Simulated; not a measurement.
# Mg2Si3: a trial structure relaxed, part 2 of 3

Aim: relax Mg2Si3 from this start, tetradymite type (R-3m, No. 166), and see where it ends.

DFT PBE, scalar-relativistic, plane waves, PAW. The steps go on from the part before.

### Step 3. Coarse relaxation

input.yaml reads:

```yaml
crystal:
  lattice:
    - [1.8299496128, 1.0565219016, 8.4827447077]
    - [-1.8299496128, 1.0565219016, 8.4827447077]
    - [0.0, -2.1130438031, 8.4827447077]
  atoms:
    - { symbol: Mg, position: [0.4, 0.4, 0.4] }
    - { symbol: Mg, position: [0.6, 0.6, 0.6] }
    - { symbol: Si, position: [0.0, 0.0, 0.0] }
    - { symbol: Si, position: [0.2095, 0.2095, 0.2095] }
    - { symbol: Si, position: [0.7905, 0.7905, 0.7905] }
basis:
  ecutwfc: 420
kpoints:
  mp_grid: { grid: [6, 6, 6] }
hamiltonian:
  xc: pbe
scf:
  occupations: { method: gaussian, width: 0.1 }
  lower_state_search: "off"
output:
  forces: true
  stress: true
  eigenvalues: true
relax:
  adjacent_minimum: "off"
  f_tol: 0.04
  max_steps: 70
  cell: { stress_tol: 0.4 }
```

The run is started by

```
dft run input.yaml --threads 1 --pin off --max-ram 2560MiB --backend cpu --events-out ev --progress --plain --runs-dir out
```

The log of the run:

```text
Warning: RAYON_NUM_THREADS=1 ignored (pool sized by the plan → 1); use --threads N
basis.fft_grid_basis auto: the FFT boxes are laid along the combinations [[1, 0, -1], [0, 1, -1], [0, 0, 1]] of the cell's own vectors, 3.660, 3.660 and 8.742 Å long. The dense box has 25×25×60 points. Along the cell's own vectors, as sized, it would have 60×60×60, 5.76 times as many. Of the 12 symmetry operations that the crystal satisfies within crystal.symmetry.tolerance (time reversal apart; of a slab, those that keep its plane) the dense box along the cell's own vectors carries 12, and the one as laid loses 8 of those. basis.fft_grid_basis: typed keeps the cell's own vectors: state it where this run's energies or levels are differenced outside the engine with another run's, or held beside a run that keeps those vectors.
Engine: dft, aarch64-unknown-linux-gnu
Pseudopotentials: kind: paw
Pseudopotential: Mg, paw, valence charge 10, recommended cutoff 420 eV (normal), Mg.paw
Pseudopotential: Si, paw, valence charge 4, recommended cutoff 420 eV (normal), Si.paw
Functional definition: PBE
  parameter kappa = 0.804
  parameter beta = 0.06672455060314922
  exchange = pbe_x(kappa = kappa, mu = beta*pi^2/3)
  correlation = pbe_c(beta = beta)
Crystal: 5 atoms, lattice volume = 98.402 Å³
Basis set: ecut = 420 eV, 1901 PW (Γ), FFT grids on a1−a3, a2−a3, a3, exchange–correlation on 50×50×120 points (8 copies of the dense FFT grid, shifted against one another)
Bands: 21, of which v1, the nominal top of the filled ones, is band 16 counted from 1 (15 counted from 0)
Symmetry: 12 space group operations
Space group: R-3m (ITA 166), of the structure as read, at distance tolerance 4.6e-5 Å
k-points: 32 of 216
Non-local potential: Mg, projectors of the file, l = 0: 3, l = 1: 2, l = 2: 1
Non-local potential: Si, projectors of the file, l = 0: 2, l = 1: 2, l = 2: 2
PAW form: soft (Blöchl's): semilocal exchange-correlation on the pseudo side does not see the compensation charge
PAW one-centre angular grid: Mg, 110 points (default); XC on 64 Gauss nodes
PAW one-centre angular grid: Si, 110 points (default); XC on 64 Gauss nodes
Initial density: superposition of atomic densities (neutral atoms: chi_scale 0, normalization atom), corrected by the library's trained network
Initial wavefunctions: pseudopotential atomic-orbital guess
Functional: x = pbe(κ = 0.804, μ = 0.2195149727645171), c = pbe(β = 0.06672455060314922)
SCF iter   1: F=—  HF=-5751.697351 eV  |F-HF|=—  |Δ(HF+E_count)|=         —  Δρ=1.91e-3  dr2=1.25e-2  ethr=1.77e-3  ⟨swp⟩=6.3  Hψ=3398  notcnv=0
preconditioner: auto → Kerker (q_TF=auto, 2.262 Å⁻¹)  [metal: Δε(μ)=0.058 eV  Ē_g=6.149 eV  σ=0.100 eV  W_gap=0.32  n_scr=24 (ndim 8)  ℏωp=15.0 eV  f_vac=0.000  D(μ)=2.56/eV (n_scr^D=16)]
SCF iter   2: F=—  HF=-5751.695124 eV  |F-HF|=—  |Δ(HF+E_count)|=   2.23e-3  Δρ=1.24e-3  dr2=4.32e-3  ethr=3.89e-5  ⟨swp⟩=1.1  Hψ=934  notcnv=0
SCF iter   3: F=—  HF=-5751.694730 eV  |F-HF|=—  |Δ(HF+E_count)|=   3.94e-4  Δρ=2.71e-4  dr2=1.05e-4  ethr=1.35e-5  ⟨swp⟩=2.1  Hψ=875  notcnv=0
SCF iter   4: F=—  HF=-5751.694726 eV  |F-HF|=—  |Δ(HF+E_count)|=   4.71e-6  Δρ=9.51e-5  dr2=2.16e-5  ethr=3.29e-7  ⟨swp⟩=2.1  Hψ=1161  notcnv=0
SCF iter   5: F=—  HF=-5751.694717 eV  |F-HF|=—  |Δ(HF+E_count)|=   9.05e-6  Δρ=3.66e-5  dr2=2.40e-6  ethr=6.75e-8  ⟨swp⟩=2.0  Hψ=1148  notcnv=0
SCF iter   6: F=—  HF=-5751.694717 eV  |F-HF|=—  |Δ(HF+E_count)|=   1.05e-7  Δρ=7.46e-6  dr2=1.14e-7  ethr=7.50e-9  ⟨swp⟩=2.1  Hψ=807  notcnv=0
SCF iter   7: F=-5751.694717 eV  HF=-5751.694717 eV  |F-HF|=2.76e-10  |Δ(HF+E_count)|=  4.07e-10  Δρ=1.70e-6  dr2=4.26e-9  ethr=3.13e-10  ⟨swp⟩=6.3  Hψ=2516  notcnv=0
SCF 1 converged in 7 iterations: F = -5751.694717 eV  dr2 = 4.26e-9
relax step   1: F+E_penalty+E_count = -5751.69471670 eV  Δ(F+E_penalty+E_count) = +0.000e0 eV  max|allowed force component| = 2.958e0 eV/Å  Δτ_max = 0.0000 Å  P = +2.628 GPa  Ω = 98.402 Å³  (7 SCF iters, dr2 threshold 1.00e-7 eV, accepted)
Crystal: 5 atoms, lattice volume = 97.865 Å³
Basis set: ecut = 420 eV, 1883 PW (Γ), FFT grids on a1−a3, a2−a3, a3, exchange–correlation on 50×50×120 points (8 copies of the dense FFT grid, shifted against one another)
Initial density: handed on by an earlier stage of this run
Initial wavefunctions: those handed on with the density
iter 1 solved again at ethr=6.43e-4 eV; its pass at ethr=3.10e-3 eV (dr2=2.06e-1 eV) is discarded
SCF iter   1: F=—  HF=-5752.921559 eV  |F-HF|=—  |Δ(HF+E_count)|=         —  Δρ=8.94e-3  dr2=2.18e-1  ethr=6.43e-4  ⟨swp⟩=1.0  Hψ=3745  notcnv=0
preconditioner: auto → Kerker (q_TF=auto, 2.265 Å⁻¹)  [metal: Δε(μ)=0.061 eV  Ē_g=6.390 eV  σ=0.100 eV  W_gap=0.33  n_scr=24 (ndim 8)  ℏωp=15.0 eV  f_vac=0.000  D(μ)=1.41/eV (n_scr^D=4)]
SCF iter   2: F=—  HF=-5752.885625 eV  |F-HF|=—  |Δ(HF+E_count)|=   3.59e-2  Δρ=5.63e-3  dr2=8.32e-2  ethr=6.43e-4  ⟨swp⟩=2.0  Hψ=754  notcnv=0
SCF iter   3: F=—  HF=-5752.863996 eV  |F-HF|=—  |Δ(HF+E_count)|=   2.16e-2  Δρ=8.26e-4  dr2=1.27e-3  ethr=2.60e-4  ⟨swp⟩=2.0  Hψ=1009  notcnv=0
SCF iter   4: F=—  HF=-5752.863809 eV  |F-HF|=—  |Δ(HF+E_count)|=   1.87e-4  Δρ=2.44e-4  dr2=8.01e-5  ethr=3.98e-6  ⟨swp⟩=2.8  Hψ=1114  notcnv=0
SCF iter   5: F=—  HF=-5752.863743 eV  |F-HF|=—  |Δ(HF+E_count)|=   6.60e-5  Δρ=7.12e-5  dr2=7.96e-6  ethr=2.50e-7  ⟨swp⟩=2.2  Hψ=1154  notcnv=0
SCF iter   6: F=-5752.863741 eV  HF=-5752.863741 eV  |F-HF|=4.72e-8  |Δ(HF+E_count)|=   1.90e-6  Δρ=1.96e-5  dr2=4.80e-7  ethr=1.56e-9  ⟨swp⟩=4.5  Hψ=3657  notcnv=0
SCF 2 converged in 6 iterations: F = -5752.863741 eV  dr2 = 4.80e-7
relax step   2: F+E_penalty+E_count = -5752.86374105 eV  Δ(F+E_penalty+E_count) = -1.169e0 eV  max|allowed force component| = 3.090e0 eV/Å  Δτ_max = 0.1947 Å  P = -0.101 GPa  Ω = 97.865 Å³  energy of the carried Pulay correction = +4.225e-5 eV  (6 SCF iters, dr2 threshold 5.00e-7 eV, accepted)
Crystal: 5 atoms, lattice volume = 97.217 Å³
Basis set: ecut = 420 eV, 1847 PW (Γ), FFT grids on a1−a3, a2−a3, a3, exchange–correlation on 50×50×120 points (8 copies of the dense FFT grid, shifted against one another)
iter 1 solved again at ethr=3.35e-4 eV; its pass at ethr=3.10e-3 eV (dr2=1.07e-1 eV) is discarded
SCF iter   1: F=—  HF=-5753.874377 eV  |F-HF|=—  |Δ(HF+E_count)|=         —  Δρ=8.14e-3  dr2=1.15e-1  ethr=3.35e-4  ⟨swp⟩=1.0  Hψ=3764  notcnv=0
preconditioner: auto → Resta (q_TF=auto, 2.267 Å⁻¹)  ε∞=6.1  [insulator: Δε(μ)=0.139 eV  Ē_g=6.683 eV  σ=0.100 eV  W_gap=0.62  n_scr=24 (ndim 8)  ℏωp=15.1 eV  f_vac=0.000  D(μ)=1.76/eV (n_scr^D=4)  ε∞_Penn≈6.1]
SCF iter   2: F=—  HF=-5753.850921 eV  |F-HF|=—  |Δ(HF+E_count)|=   2.35e-2  Δρ=4.42e-3  dr2=2.97e-2  ethr=3.35e-4  ⟨swp⟩=2.0  Hψ=850  notcnv=0
SCF iter   3: F=—  HF=-5753.843468 eV  |F-HF|=—  |Δ(HF+E_count)|=   7.45e-3  Δρ=1.12e-3  dr2=2.76e-3  ethr=9.28e-5  ⟨swp⟩=2.0  Hψ=841  notcnv=0
SCF iter   4: F=—  HF=-5753.843105 eV  |F-HF|=—  |Δ(HF+E_count)|=   3.64e-4  Δρ=2.47e-4  dr2=2.35e-4  ethr=8.61e-6  ⟨swp⟩=2.0  Hψ=788  notcnv=0
SCF iter   5: F=—  HF=-5753.843069 eV  |F-HF|=—  |Δ(HF+E_count)|=   3.55e-5  Δρ=7.66e-5  dr2=3.08e-5  ethr=7.33e-7  ⟨swp⟩=2.0  Hψ=773  notcnv=0
SCF iter   6: F=—  HF=-5753.843067 eV  |F-HF|=—  |Δ(HF+E_count)|=   2.40e-6  Δρ=2.23e-5  dr2=2.54e-6  ethr=9.61e-8  ⟨swp⟩=1.0  Hψ=680  notcnv=0
SCF iter   7: F=-5753.843067 eV  HF=-5753.843067 eV  |F-HF|=2.26e-8  |Δ(HF+E_count)|=   1.97e-7  Δρ=3.62e-6  dr2=3.24e-8  ethr=1.56e-9  ⟨swp⟩=5.7  Hψ=2880  notcnv=0
SCF 3 converged in 7 iterations: F = -5753.843067 eV  dr2 = 3.24e-8
relax step   3: F+E_penalty+E_count = -5753.84306657 eV  Δ(F+E_penalty+E_count) = -9.793e-1 eV  max|allowed force component| = 1.575e0 eV/Å  Δτ_max = 0.1997 Å  P = -0.358 GPa  Ω = 97.217 Å³  energy of the carried Pulay correction = +9.343e-5 eV  (7 SCF iters, dr2 threshold 5.00e-7 eV, accepted)
Crystal: 5 atoms, lattice volume = 95.288 Å³
Basis set: ecut = 420 eV, 1835 PW (Γ), FFT grids on a1−a3, a2−a3, a3, exchange–correlation on 50×50×120 points (8 copies of the dense FFT grid, shifted against one another)
iter 1 solved again at ethr=8.30e-4 eV; its pass at ethr=3.10e-3 eV (dr2=2.66e-1 eV) is discarded
SCF iter   1: F=—  HF=-5754.279432 eV  |F-HF|=—  |Δ(HF+E_count)|=         —  Δρ=1.18e-2  dr2=2.71e-1  ethr=8.30e-4  ⟨swp⟩=1.0  Hψ=4078  notcnv=0
preconditioner: auto → Resta (q_TF=auto, 2.275 Å⁻¹)  ε∞=5.7  [insulator: Δε(μ)=0.187 eV  Ē_g=7.038 eV  σ=0.100 eV  W_gap=0.81  n_scr=24 (ndim 8)  ℏωp=15.2 eV  f_vac=0.000  D(μ)=0.57/eV (n_scr^D=2)  ε∞_Penn≈5.7]
SCF iter   2: F=—  HF=-5754.217678 eV  |F-HF|=—  |Δ(HF+E_count)|=   6.18e-2  Δρ=6.14e-3  dr2=6.47e-2  ethr=8.30e-4  ⟨swp⟩=2.1  Hψ=878  notcnv=0
SCF iter   3: F=—  HF=-5754.199804 eV  |F-HF|=—  |Δ(HF+E_count)|=   1.79e-2  Δρ=7.65e-4  dr2=6.71e-4  ethr=2.02e-4  ⟨swp⟩=2.0  Hψ=1174  notcnv=0  defer=16
SCF iter   4: F=—  HF=-5754.199820 eV  |F-HF|=—  |Δ(HF+E_count)|=   1.64e-5  Δρ=1.98e-4  dr2=5.45e-5  ethr=2.10e-6  ⟨swp⟩=2.0  Hψ=827  notcnv=0  defer=16
SCF iter   5: F=—  HF=-5754.199790 eV  |F-HF|=—  |Δ(HF+E_count)|=   2.98e-5  Δρ=2.15e-5  dr2=4.11e-7  ethr=1.56e-9  ⟨swp⟩=7.2  Hψ=3736  notcnv=0
SCF iter   6: F=-5754.199790 eV  HF=-5754.199790 eV  |F-HF|=6.36e-9  |Δ(HF+E_count)|=   1.38e-7  Δρ=4.85e-6  dr2=2.21e-8  ethr=1.28e-9  ⟨swp⟩=2.9  Hψ=2195  notcnv=0
SCF 4 converged in 6 iterations: F = -5754.199790 eV  dr2 = 2.21e-8
relax step   4: F+E_penalty+E_count = -5754.19979038 eV  Δ(F+E_penalty+E_count) = -3.567e-1 eV  max|allowed force component| = 3.984e-1 eV/Å  Δτ_max = 0.1948 Å  P = +3.110 GPa  Ω = 95.288 Å³  energy of the carried Pulay correction = +2.479e-4 eV  (6 SCF iters, dr2 threshold 5.00e-7 eV, accepted)
Crystal: 5 atoms, lattice volume = 100.790 Å³
Basis set: ecut = 420 eV, 1967 PW (Γ), FFT grids on a1−a3, a2−a3, a3, exchange–correlation on 50×50×120 points (8 copies of the dense FFT grid, shifted against one another)
iter 1 solved again at ethr=3.03e-5 eV; its pass at ethr=3.10e-3 eV (dr2=9.71e-3 eV) is discarded
SCF iter   1: F=—  HF=-5754.232672 eV  |F-HF|=—  |Δ(HF+E_count)|=         —  Δρ=2.57e-3  dr2=9.79e-3  ethr=3.03e-5  ⟨swp⟩=1.3  Hψ=3906  notcnv=0
preconditioner: auto → Resta (q_TF=auto, 2.253 Å⁻¹)  ε∞=5.8  [insulator: Δε(μ)=0.191 eV  Ē_g=6.720 eV  σ=0.100 eV  W_gap=0.77  n_scr=24 (ndim 8)  ℏωp=14.8 eV  f_vac=0.000  D(μ)=0.90/eV (n_scr^D=2)  ε∞_Penn≈5.8]
SCF iter   2: F=—  HF=-5754.230210 eV  |F-HF|=—  |Δ(HF+E_count)|=   2.46e-3  Δρ=1.43e-3  dr2=3.08e-3  ethr=3.03e-5  ⟨swp⟩=1.0  Hψ=672  notcnv=0
SCF iter   3: F=—  HF=-5754.229456 eV  |F-HF|=—  |Δ(HF+E_count)|=   7.54e-4  Δρ=1.98e-4  dr2=4.99e-5  ethr=9.62e-6  ⟨swp⟩=2.0  Hψ=893  notcnv=0
SCF iter   4: F=—  HF=-5754.229423 eV  |F-HF|=—  |Δ(HF+E_count)|=   3.29e-5  Δρ=3.66e-5  dr2=3.10e-6  ethr=1.56e-7  ⟨swp⟩=2.0  Hψ=872  notcnv=0
SCF iter   5: F=-5754.229423 eV  HF=-5754.229423 eV  |F-HF|=2.17e-8  |Δ(HF+E_count)|=   5.12e-7  Δρ=8.90e-6  dr2=7.45e-8  ethr=1.56e-9  ⟨swp⟩=6.3  Hψ=3190  notcnv=0
SCF 5 converged in 5 iterations: F = -5754.229423 eV  dr2 = 7.45e-8
relax step   5: F+E_penalty+E_count = -5754.22942343 eV  Δ(F+E_penalty+E_count) = -2.963e-2 eV  max|allowed force component| = 3.131e-1 eV/Å  Δτ_max = 0.0240 Å  P = -1.130 GPa  Ω = 100.790 Å³  energy of the carried Pulay correction = -1.848e-4 eV  (5 SCF iters, dr2 threshold 5.00e-7 eV, accepted)
Crystal: 5 atoms, lattice volume = 99.717 Å³
Basis set: ecut = 420 eV, 1949 PW (Γ), FFT grids on a1−a3, a2−a3, a3, exchange–correlation on 50×50×120 points (8 copies of the dense FFT grid, shifted against one another)
iter 1 solved again at ethr=4.78e-6 eV; its pass at ethr=3.10e-3 eV (dr2=1.53e-3 eV) is discarded
SCF iter   1: F=—  HF=-5754.241239 eV  |F-HF|=—  |Δ(HF+E_count)|=         —  Δρ=1.15e-3  dr2=1.49e-3  ethr=4.78e-6  ⟨swp⟩=2.1  Hψ=3927  notcnv=0
preconditioner: auto → Resta (q_TF=auto, 2.257 Å⁻¹)  ε∞=5.8  [insulator: Δε(μ)=0.151 eV  Ē_g=6.792 eV  σ=0.100 eV  W_gap=0.71  n_scr=24 (ndim 8)  ℏωp=14.9 eV  f_vac=0.000  D(μ)=0.54/eV (n_scr^D=2)  ε∞_Penn≈5.8]
SCF iter   2: F=—  HF=-5754.241082 eV  |F-HF|=—  |Δ(HF+E_count)|=   1.57e-4  Δρ=6.90e-4  dr2=5.61e-4  ethr=4.66e-6  ⟨swp⟩=1.0  Hψ=672  notcnv=0
SCF iter   3: F=—  HF=-5754.241011 eV  |F-HF|=—  |Δ(HF+E_count)|=   7.03e-5  Δρ=6.30e-5  dr2=4.93e-6  ethr=1.75e-6  ⟨swp⟩=2.0  Hψ=781  notcnv=0
SCF iter   4: F=—  HF=-5754.240968 eV  |F-HF|=—  |Δ(HF+E_count)|=   4.39e-5  Δρ=1.61e-5  dr2=1.82e-7  ethr=1.56e-9  ⟨swp⟩=7.1  Hψ=3438  notcnv=0
SCF iter   5: F=-5754.240968 eV  HF=-5754.240968 eV  |F-HF|=9.06e-10  |Δ(HF+E_count)|=   9.22e-8  Δρ=3.19e-6  dr2=6.58e-9  ethr=5.68e-10  ⟨swp⟩=2.2  Hψ=2388  notcnv=0
SCF 6 converged in 5 iterations: F = -5754.240968 eV  dr2 = 6.58e-9
relax step   6: F+E_penalty+E_count = -5754.24096761 eV  Δ(F+E_penalty+E_count) = -1.154e-2 eV  max|allowed force component| = 5.434e-2 eV/Å  Δτ_max = 0.0208 Å  P = -0.203 GPa  Ω = 99.717 Å³  energy of the carried Pulay correction = -1.024e-4 eV  (5 SCF iters, dr2 threshold 5.00e-7 eV, accepted)
Crystal: 5 atoms, lattice volume = 99.116 Å³
Basis set: ecut = 420 eV, 1907 PW (Γ), FFT grids on a1−a3, a2−a3, a3, exchange–correlation on 50×50×120 points (8 copies of the dense FFT grid, shifted against one another)
iter 1 solved again at ethr=4.87e-7 eV; its pass at ethr=3.10e-3 eV (dr2=1.56e-4 eV) is discarded
SCF iter   1: F=—  HF=-5754.241703 eV  |F-HF|=—  |Δ(HF+E_count)|=         —  Δρ=3.09e-4  dr2=1.59e-4  ethr=4.87e-7  ⟨swp⟩=2.5  Hψ=3807  notcnv=0
preconditioner: auto → Resta (q_TF=auto, 2.260 Å⁻¹)  ε∞=5.8  [insulator: Δε(μ)=0.153 eV  Ē_g=6.809 eV  σ=0.100 eV  W_gap=0.72  n_scr=24 (ndim 8)  ℏωp=14.9 eV  f_vac=0.000  D(μ)=0.53/eV (n_scr^D=2)  ε∞_Penn≈5.8]
SCF iter   2: F=—  HF=-5754.241632 eV  |F-HF|=—  |Δ(HF+E_count)|=   7.12e-5  Δρ=1.79e-4  dr2=4.93e-5  ethr=4.87e-7  ⟨swp⟩=1.6  Hψ=700  notcnv=0
SCF iter   3: F=—  HF=-5754.241621 eV  |F-HF|=—  |Δ(HF+E_count)|=   1.05e-5  Δρ=2.13e-5  dr2=6.64e-7  ethr=1.54e-7  ⟨swp⟩=2.0  Hψ=844  notcnv=0
SCF iter   4: F=-5754.241621 eV  HF=-5754.241621 eV  |F-HF|=9.74e-9  |Δ(HF+E_count)|=   3.63e-8  Δρ=5.46e-6  dr2=3.80e-8  ethr=5.77e-10  ⟨swp⟩=5.5  Hψ=2813  notcnv=0
SCF 7 converged in 4 iterations: F = -5754.241621 eV  dr2 = 3.80e-8
relax step   7: F+E_penalty+E_count = -5754.24162102 eV  Δ(F+E_penalty+E_count) = -6.534e-4 eV  max|allowed force component| = 1.431e-2 eV/Å  Δτ_max = 0.0059 Å  P = +0.102 GPa  Ω = 99.116 Å³  energy of the carried Pulay correction = -5.572e-5 eV  (4 SCF iters, dr2 threshold 1.85e-7 eV, accepted)
Basis set: ecut = 420 eV, 1907 PW (Γ), FFT grids on a1−a3, a2−a3, a3, exchange–correlation on 48×48×128 points (8 copies of the dense FFT grid, shifted against one another)
Initial wavefunctions: pseudopotential atomic-orbital guess (no wavefunctions were taken with the density)
iter 1 solved again at ethr=7.47e-8 eV; its pass at ethr=3.10e-3 eV (dr2=2.39e-5 eV) is discarded
SCF iter   1: F=—  HF=-5754.241929 eV  |F-HF|=—  |Δ(HF+E_count)|=         —  Δρ=4.83e-5  dr2=1.51e-7  ethr=7.47e-8  ⟨swp⟩=3.1  Hψ=5117  notcnv=0
preconditioner: auto → Resta (q_TF=auto, 2.260 Å⁻¹)  ε∞=5.8  [insulator: Δε(μ)=0.153 eV  Ē_g=6.807 eV  σ=0.100 eV  W_gap=0.72  n_scr=24 (ndim 8)  ℏωp=14.9 eV  f_vac=0.000  D(μ)=0.53/eV (n_scr^D=2)  ε∞_Penn≈5.8]
SCF iter   2: F=—  HF=-5754.241955 eV  |F-HF|=—  |Δ(HF+E_count)|=   2.65e-5  Δρ=2.50e-5  dr2=4.53e-8  ethr=4.71e-10  ⟨swp⟩=2.0  Hψ=1062  notcnv=0
SCF iter   3: F=-5754.241958 eV  HF=-5754.241958 eV  |F-HF|=5.62e-10  |Δ(HF+E_count)|=   2.69e-6  Δρ=9.16e-7  dr2=7.64e-10  ethr=1.00e-11  ⟨swp⟩=4.2  Hψ=3207  notcnv=0
SCF 8 converged in 3 iterations: F = -5754.241958 eV  dr2 = 7.64e-10
relax step   8: F+E_penalty+E_count = -5754.24195784 eV  Δ(F+E_penalty+E_count) = -3.368e-4 eV  max|allowed force component| = 1.437e-2 eV/Å  Δτ_max = 0.0000 Å  P = +0.108 GPa  Ω = 99.116 Å³  stress off target by 1.09e-1 GPa  SCF on the basis re-selected at this cell (its energy is not comparable with the rows above)  (3 SCF iters)
basis re-selected at this cell: Δ(F+E_penalty+E_count) = -3.368e-4 eV, ΔP = +0.007 GPa vs the last step (what re-selecting the basis moved, of the pressure what is left beyond the Pulay correction that the steps carried, after the strain that the cell walked since its last selection, with what the two solves' SCF thresholds leave and, on support functions, any second-order correction that the steps lacked; it is no measure of the basis error at this ecutwfc). The dense FFT grid was sized anew with the basis: this SCF ran on 24×24×64 points, the steps before it on 25×25×60, so part of this shift can come from that change (see relax.cell in the input reference). This SCF's stress stands 1.09e-1 GPa from its target on what of the cell is left free (relax.cell.stress_tol is 4.00e-1 GPa) and its largest allowed force component is 1.44e-2 eV/Å (relax.f_tol is 4.00e-2 eV/Å): within both
SCF converged after 3 iterations
Free energy (F): -5754.241958 eV
Harris-Foulkes:  -5754.241958 eV  (|F-HF|=5.62e-10)
Internal energy: -5754.239289 eV  (E = F + TS)
E sigma→0 (E₀):  -5754.240623 eV
Entropy (-TS):   -0.002669 eV (-0.534 meV/atom)
Fermi energy:    6.371003 eV
--- Per-component energies (eV) ---
  E_band       = -677.945196
  E_kinetic    = 269.041612
  E_local      = -3481.607354  (includes V_loc(G=0)·N_el)
  E_nonlocal   = 269.476567
  E_hartree    = 1271.371521
  E_xc         = -222.430721
  E_vxc        = -213.511104  (∫ρ·V_xc dr)
  E_paw        = -2123.033552  (= ΣΔE_a)
  E_vpaw       = -64.088521  (= ΣTr[D̂ρ^β])
  E_aug_tail   = 0.000015  (compensation charges beyond the density's cutoff)
  E_ewald      = -1737.057377
  E_smearing   = -0.002669  (= −TS)
  E_closure    = -0.000000  (closes the sum)
  Σ components = -5754.241958   (vs F -5754.241958, Δ=0.00e0)
--- Forces (eV/Å), atoms counted from 1 ---
  atom   1  Mg     0.00000000     0.00000000     0.00770308
  atom   2  Mg     0.00000000    -0.00000000    -0.00770308
  atom   3  Si    -0.00000000     0.00000000    -0.00000000
  atom   4  Si     0.00000000    -0.00000000    -0.01436638
  atom   5  Si     0.00000000     0.00000000     0.01436638
  max |Σ_I F_I| component: 1.73e-18 eV/Å
--- Stress (GPa, compression-positive) ---
        0.108863       0.000000       0.000000
        0.000000       0.108863      -0.000000
        0.000000      -0.000000       0.107540
  P = ⅓ Tr σ = 0.1084 GPa (1.084 kbar)
--- Band table (eV; the first three rows and the last of 32) ---
  k-point 0: bands = ["-69.5087", "-69.5086", "-36.2645", "-36.2639", "-36.2596", "-36.2596", "-36.2596", "-36.2596", "-5.1226", "-2.4550", "-0.2196", "3.7983", "4.4884", "6.8576", "6.8576", "9.5532", "9.5532", "9.9474", "9.9474", "10.6008", "11.8527"]
  k-point 1: bands = ["-69.5086", "-69.5086", "-36.2642", "-36.2637", "-36.2611", "-36.2610", "-36.2600", "-36.2599", "-4.7290", "-2.0868", "0.1814", "3.9022", "4.6519", "4.9576", "6.0702", "7.3752", "8.8587", "8.8673", "10.5106", "10.9731", "11.7743"]
  k-point 2: bands = ["-69.5084", "-69.5084", "-36.2641", "-36.2640", "-36.2637", "-36.2634", "-36.2608", "-36.2607", "-3.5799", "-1.0518", "0.8964", "1.8716", "4.2135", "4.9369", "5.1521", "5.7511", "7.0442", "7.9997", "8.5560", "9.6449", "10.6017"]
  k-point 31: bands = ["-69.5087", "-69.5086", "-36.2645", "-36.2639", "-36.2596", "-36.2596", "-36.2596", "-36.2596", "-5.1086", "-2.6071", "0.5283", "1.9128", "6.8556", "6.8556", "6.8765", "9.1373", "9.5748", "9.5748", "9.9404", "9.9404", "10.6096"]
--- Relaxed structure (7 steps of the walk, 7 accepted, 1 SCFs on fresh bases) ---
  F+E_penalty+E_count = -5754.24195784 eV   max|allowed force component| = 1.437e-2 eV/Å   (the final SCF, on the basis selected at the relaxed cell)
  cell:  # Å, volume = 99.1159 Å³
    - [1.7951489417298645, 1.0364297247606535, 8.87874430678413]
    - [-1.7951489417298645, 1.0364297247606535, 8.87874430678413]
    - [-1.8270448454171383e-33, -2.0728594494689734, 8.878744306790239]
  atoms:
    - { symbol: Mg, position: [0.4030506352032292, 0.4030506352032292, 0.4030506352032292] }
    - { symbol: Mg, position: [0.5969493647967707, 0.5969493647967707, 0.5969493647967709] }
    - { symbol: Si, position: [4.771672671698056e-20, 4.7716726716981e-20, 4.7716726729011584e-20] }
    - { symbol: Si, position: [0.1867620391001094, 0.1867620391001094, 0.1867620391001094] }
    - { symbol: Si, position: [0.8132379608998903, 0.8132379608998903, 0.8132379608998905] }
```

It took 30 s on 1 thread of Arm Neoverse V2, shared host; peak memory 0.36 GiB.

Relaxation path:

| step | energy from step 1 (eV/cell) | largest force component (eV/Å) | pressure (GPa) | volume (Å³) |
| --- | --- | --- | --- | --- |
| 1 | 0.0000 | 2.9584 | 2.63 | 98.40 |
| 2 | -1.1690 | 3.0901 | -0.10 | 97.86 |
| 3 | -2.1483 | 1.5748 | -0.36 | 97.22 |
| 4 | -2.5051 | 0.3984 | 3.11 | 95.29 |
| 5 | -2.5347 | 0.3131 | -1.13 | 100.79 |
| 6 | -2.5463 | 0.0543 | -0.20 | 99.72 |
| 7 | -2.5469 | 0.0143 | 0.10 | 99.12 |
| 8 | -2.5472 | 0.0144 | 0.11 | 99.12 |

Step 1 is the start. Step 8 repeats the geometry before it on a plane-wave basis chosen anew for that cell, so its energy need not be comparable with the rows above.

Lengths and angles in the start's conventional setting:

|  | before | after | change |
| --- | --- | --- | --- |
| a (Å) | 3.660 | 3.590 | -1.9 % |
| b (Å) | 3.660 | 3.590 | -1.9 % |
| c (Å) | 25.448 | 26.636 | +4.7 % |
| volume (Å³/atom) | 19.68 | 19.82 | +0.7 % |
| shortest distance (Å) | 2.565 | 2.333 | -9.1 % |
| space group (0.01 Å) | R-3m | R-3m | same |

Forces and stress were held to the start's 12 operations: a distortion of lower symmetry was not tested.

[end of part 2 of 3]
